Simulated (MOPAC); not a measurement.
**C3H4Se (SMILES [Se]=C1CC1) at PM7-**

What is the vertical ionisation energy of C3H4Se at PM7-? 

The calculation is run with MOPAC 23.2.5.

2 further runs of the same task are left out: 2 set aside as unsound or not needed.

## Step 1: The structure to begin with

C3H4Se: 8 atoms, total charge 0, spin state singlet. SMILES: `[Se]=C1CC1`. Geometry: optimised at PM7-.

Bond lengths: Se1–C2 1.662 Å, C2–C3 1.474 Å, C2–C4 1.474 Å, C3–C4 1.519 Å, C3–H5 1.090 Å, C3–H6 1.090 Å, C4–H7 1.090 Å, C4–H8 1.090 Å. Some angles: Se1–C2–C3 149.0°, Se1–C2–C4 149.0°, C3–C2–C4 62.0°, C2–C3–C4 59.0°, C2–C4–C3 59.0°, C2–C3–H5 120.4°, C2–C3–H6 120.4°, C4–C3–H5 120.2°, C4–C3–H6 120.2°, C2–C4–H7 120.4°.

## Step 2: Vibrational wavenumbers at PM7-

File run.mop:

```
FORCE THERMO PM7- AUX(PRECISION=9) THREADS=1


Se -2.357339 1 0.887318 1 -0.386485 1
C -0.820751 1 0.304893 1 -0.136249 1
C 0.548162 1 0.525921 1 0.363017 1
C 0.145641 1 -0.801462 1 -0.255067 1
H 0.740797 1 0.595496 1 1.433321 1
H 1.227951 1 1.192807 1 -0.166748 1
H 0.535174 1 -1.091740 1 -1.230516 1
H 0.048049 1 -1.689082 1 0.369513 1
```

Run with:

```console
$ mopac run.mop
```

run.out:

```text
MOPAC v23.2.5
PM7- CALCULATION RESULTS
[...]
           Empirical Formula: C3 H4 Se  =     8 atoms
      MOLECULAR POINT GROUP   :   C2v
[...]
 DIPOLE           X         Y         Z       TOTAL
 POINT-CHG.     0.268    -0.000     0.000     0.268
 HYBRID         1.320    -0.000     0.000     1.320
 SUM            1.588    -0.000     0.000     1.588
          GRADIENT NORM =   0.01083
[...]
          ZERO POINT ENERGY      34.558 KCAL/MOL
[...]
 FREQUENCY           271.59         C 3 -- C 4         +18.3% (182.3%)      0.0%
[...]
 FREQUENCY           325.41         C 2 -- C 3         +22.7% (139.2%)      0.0%
[...]
 FREQUENCY          2688.29         C 3 -- H 5         +24.6% ( 51.4%)     98.7%
[...]
 FREQUENCY          2710.37         C 4 -- H 7         +24.6% ( 51.0%)     98.5%
[...]
 FREQUENCY          2773.94         C 3 -- H 5         +24.6% ( 49.0%)     96.2%
[...]
 FREQUENCY          2779.65         C 4 -- H 7         +24.7% ( 49.0%)     95.4%
[...]
   TEMP. (K)   PARTITION FUNCTION   H.O.F.    ENTHALPY  HEAT CAPACITY ENTROPY
                                   KCAL/MOL   CAL/MOLE    CAL/K/MOL  CAL/K/MOL
 298.00  VIB.     0.2102D+01                   913.8170     8.2367     4.5424
         ROT.     0.3792D+05                   888.2803     2.9808    23.9326
         INT.     0.7970D+05                  1802.0973    11.2175    28.4750
         TRA.     0.1255D+28                  1480.4672     4.9680    40.2349
         TOT.                       57.090    3282.5645    16.1855    68.7099
 200.00  VIB.     0.1349D+01                   300.3885     4.3869     2.0973
         ROT.     0.2085D+05                   596.1613     2.9808    22.7439
[...]
           FORCE CONSTANT IN CARTESIAN COORDINATES (Millidynes/A)
    ATOM   CHEMICAL       X               Y               Z
   NUMBER   SYMBOL  FORCE CONSTANT  FORCE CONSTANT  FORCE CONSTANT
      1      Se        3.966192        0.194760        0.169655
      2       C       10.725737        3.184986        1.952399
      3       C        5.365741        8.015995        5.971277
      4       C        5.365620        8.016116        5.971277
      5       H        0.891394        1.667821        2.866362
      6       H        0.891489        1.667138        2.866949
      7       H        0.891458        1.667852        2.866267
      8       H        0.891363        1.667170        2.867045
[...]
 * JOB ENDED NORMALLY *
[...]
```

Wall time 0.06 s (1 thread of Intel Xeon 6975P-C (Granite Rapids), shared host).

## Step 3: The doublet cation: a single-point energy at PM7-

File job.mop:

```
DISP 1SCF CHARGE=1 PM7- AUX(PRECISION=9) THREADS=1
C3H4Se

Se    -2.357339 +1     0.887318 +1    -0.386485 +1
C     -0.820751 +1     0.304893 +1    -0.136249 +1
C      0.548162 +1     0.525921 +1     0.363017 +1
C      0.145641 +1    -0.801462 +1    -0.255067 +1
H      0.740797 +1     0.595496 +1     1.433321 +1
H      1.227951 +1     1.192807 +1    -0.166748 +1
H      0.535174 +1    -1.091740 +1    -1.230516 +1
H      0.048049 +1    -1.689082 +1     0.369513 +1
```

Run with:

```console
$ mopac job.mop
```

job.out:

```text
MOPAC v23.2.5
PM7- CALCULATION RESULTS
[...]
           Empirical Formula: C3 H4 Se  =     8 atoms
      MOLECULAR POINT GROUP   :   C2v
[...]
     SCF FIELD WAS ACHIEVED
[...]
                              SUM =        237.35929 KCAL/MOL = FINAL HEAT OF FORMATION
          TOTAL ENERGY            =       -571.47227 EV
          ELECTRONIC ENERGY       =      -1753.22868 EV
          CORE-CORE REPULSION     =       1181.75641 EV
          COSMO AREA              =        111.77 SQUARE ANGSTROMS
          COSMO VOLUME            =         97.21 CUBIC ANGSTROMS
          IONIZATION POTENTIAL    =         13.287264 EV
          ALPHA SOMO LUMO (EV)    =        -13.287 -6.256
          BETA  SOMO LUMO (EV)    =        -14.500 -7.695
          NO. OF ALPHA ELECTRONS  =         11
          NO. OF BETA  ELECTRONS  =         10
          MOLECULAR WEIGHT        =        119.0246         POINT GROUP:  C2v
[...]
                             CARTESIAN COORDINATES
   1   Se       -2.357339000     0.887318000    -0.386485000
   2    C       -0.820751000     0.304893000    -0.136249000
   3    C        0.548162000     0.525921000     0.363017000
   4    C        0.145641000    -0.801462000    -0.255067000
   5    H        0.740797000     0.595496000     1.433321000
   6    H        1.227951000     1.192807000    -0.166748000
   7    H        0.535174000    -1.091740000    -1.230516000
   8    H        0.048049000    -1.689082000     0.369513000
           Empirical Formula: C3 H4 Se  =     8 atoms
      MOLECULAR POINT GROUP   :   C2v
[...]
              NET ATOMIC CHARGES AND DIPOLE CONTRIBUTIONS
  ATOM NO.   TYPE          CHARGE      No. of ELECS.   s-Pop       p-Pop
    1         Se           0.958034        5.0420     1.95300     3.08897
    2          C          -0.221303        4.2213     1.16709     3.05421
    3          C          -0.274177        4.2742     1.05808     3.21610
    4          C          -0.274193        4.2742     1.05807     3.21612
    5          H           0.202908        0.7971     0.79709
    6          H           0.202911        0.7971     0.79709
    7          H           0.202911        0.7971     0.79709
    8          H           0.202909        0.7971     0.79709
 DIPOLE           X         Y         Z       TOTAL
 POINT-CHG.    -0.933     0.353    -0.152     1.009
 HYBRID         0.943    -0.358     0.154     1.020
 SUM            0.011    -0.004     0.002     0.012
[...]
                    (S**2)  =    0.768735
[...]
 * JOB ENDED NORMALLY *
[...]
```

It took 0.04 s on 1 thread of Intel Xeon 6975P-C (Granite Rapids), shared host.

## Step 4: What came out

Level: PM7-.

| quantity | value |
| --- | --- |
| run 2, PM7-: heat of formation | 57.1 kcal/mol |
| run 2, PM7-: lowest harmonic wavenumber | 272 cm⁻¹ |
| run 2, PM7-: highest harmonic wavenumber | 2780 cm⁻¹ |
| run 2, PM7-: zero-point energy | 144.6 kJ/mol |
| doublet cation: total energy | -21.00122 Eh |
| doublet cation: HOMO energy (over α and β) | -13.29 eV |
| doublet cation: LUMO energy (over α and β) | -7.70 eV |
| doublet cation: heat of formation | 237.4 kcal/mol |
| doublet cation: ⟨S²⟩ | 0.769 |
| vertical ionisation energy (to the doublet cation) | 7.817 eV |

Removing an electron at fixed nuclei costs 7.82 eV (180 kcal/mol). All 18 modes (run 2, PM7-) are real, so the shape is a minimum at this level.
